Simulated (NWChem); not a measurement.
Species: C₃H₅N₂ cation; SMILES c1c[nH+]c[nH]1

Results from NWChem. All runs use the structure optimised with PBE0/def2-SVP. B3LYP is NWChem's, with the RPA form of VWN correlation.

For level B3LYP/def2-SVP:

```
Item              Result
----------------  ------
orbital gap (eV)    6.79
```

### Question
What are these values for level PBE0/def2-SVP?

### Answer
| Quantity | Result |
|---|---|
| orbital gap (eV) | 7.26 |
